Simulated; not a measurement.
A first try at a single point in a Gaussian basis of C2H2BCl2N, SMILES N#CCB(Cl)Cl, using the program through its Python package.

The script reads `c2h2bcl2n.xyz`:
```text
8

N     2.23630    1.21670    0.40040
C     1.40610    0.45890    0.12470
C     0.35660   -0.50090   -0.22480
B    -1.07190    0.11110    0.11070
Cl   -1.67500    1.60870   -0.78300
Cl   -2.17620   -0.72760    1.32670
H     0.51090   -1.43500    0.35390
H     0.41310   -0.73190   -1.30850
```

Script `energy_c2h2bcl2n.py`:
```python
"""Single point of C2H2BCl2N in a Gaussian basis."""

import dft as az
import numpy as np


def main() -> None:
    system = az.Crystal.molecule_from_extxyz("c2h2bcl2n.xyz")

    base = (
        system.calculation()
        .basis("cc-pVDZ")  # a bare number is in eV
        .functional("pbe0")
        .forces()  # eV per angstrom
    )
    print(base.to_yaml())
    outcome = base.run()
    data = outcome.report

    print("reference energy %16.6f eV" % data["reference_energy_ev"])
    print("total energy     %16.6f eV" % data["free_energy_ev"])
    print("occupied orbitals outside the frozen core (up, down):", data["n_occupied"], " frozen:", data["n_frozen"], " virtual:", data["n_virtual"])

    symbols = [site.symbol for site in system.cartesian_sites]
    print("forces (eV/A)")
    for symbol, f in zip(symbols, data["forces_ev_ang"]):
        print(f"  {symbol:2s} {f[0]:9.4f} {f[1]:9.4f} {f[2]:9.4f}")

    charges = data["charge_distribution"]
    print("dipole moment", round(4.803205 * float(np.linalg.norm(charges["dipole_moment_e_ang"])), 3), "D")
    print("Mulliken:", [(s, round(q, 3)) for s, q in zip(symbols, charges["mulliken_charges_e"])])


if __name__ == "__main__":
    main()
```

```console
$ python energy_c2h2bcl2n.py
Traceback (most recent call last):
  File "energy_c2h2bcl2n.py", line 35, in <module>
    main()
    ~~~~^^
  File "energy_c2h2bcl2n.py", line 12, in main
    .basis("cc-pVDZ")  # a bare number is in eV
     ~~~~~^^^^^^^^^^^
  ...
dft.errors.InputError: .basis: cutoff (an energy: a number in eV, or e.g. 30 * az.Ry) is a number, got 'cc-pVDZ'
$ echo $?
1
```
(Library frames cut from the traceback.)

Why does it end like this?

The fault: the basis name must go under gaussian=. The correction:

```diff
--- before
+++ after
@@ -11,3 +11,3 @@
         system.calculation()
-        .basis("cc-pVDZ")  # a bare number is in eV
+        .basis(gaussian="cc-pVDZ")  # atom-centred Gaussian functions
         .functional("pbe0")
```

With that change:

```console
$ python energy_c2h2bcl2n.py
crystal:
  periodic: [false, false, false]
  atoms:
    - { symbol: "N", position_ang: [2.2363, 1.2167, 0.4004] }
    - { symbol: C, position_ang: [1.4061, 0.4589, 0.1247] }
    - { symbol: C, position_ang: [0.3566, -0.5009, -0.2248] }
    - { symbol: B, position_ang: [-1.0719, 0.1111, 0.1107] }
    - { symbol: Cl, position_ang: [-1.675, 1.6087, -0.783] }
    - { symbol: Cl, position_ang: [-2.1762, -0.7276, 1.3267] }
    - { symbol: H, position_ang: [0.5109, -1.435, 0.3539] }
    - { symbol: H, position_ang: [0.4131, -0.7319, -1.3085] }
basis:
  gaussian:
    orbitals: cc-pVDZ
hamiltonian:
  xc: pbe0
output:
  forces: true

reference energy    -29306.951900 eV
total energy        -29306.951900 eV
occupied orbitals outside the frozen core (up, down): [30, 30]  frozen: 0  virtual: [72, 72]
forces (eV/A)
  N     0.2316    0.2468    0.1264
  C    -0.3410   -0.4560   -0.3089
  C    -0.1187    0.1009    0.3850
  B    -1.5619    0.4899    0.0563
  Cl    0.6286   -1.7140    1.1184
  Cl    1.1728    1.0365   -1.3563
  H    -0.0062    0.2318   -0.2311
  H    -0.0052    0.0639    0.2103
dipole moment 3.302 D
Mulliken: [('N', -0.119), ('C', -0.101), ('C', -0.044), ('B', 0.218), ('Cl', -0.091), ('Cl', -0.099), ('H', 0.113), ('H', 0.123)]
```

Total energies depend on the basis set; only differences at equal settings carry meaning. The geometry is a force-field or estimated start, not a minimum of this method, and the basis set is short of its limit. Wall time of the script: 5.8 s on 1 thread of Arm Neoverse V1 (shared host), peak memory 0.28 GiB.
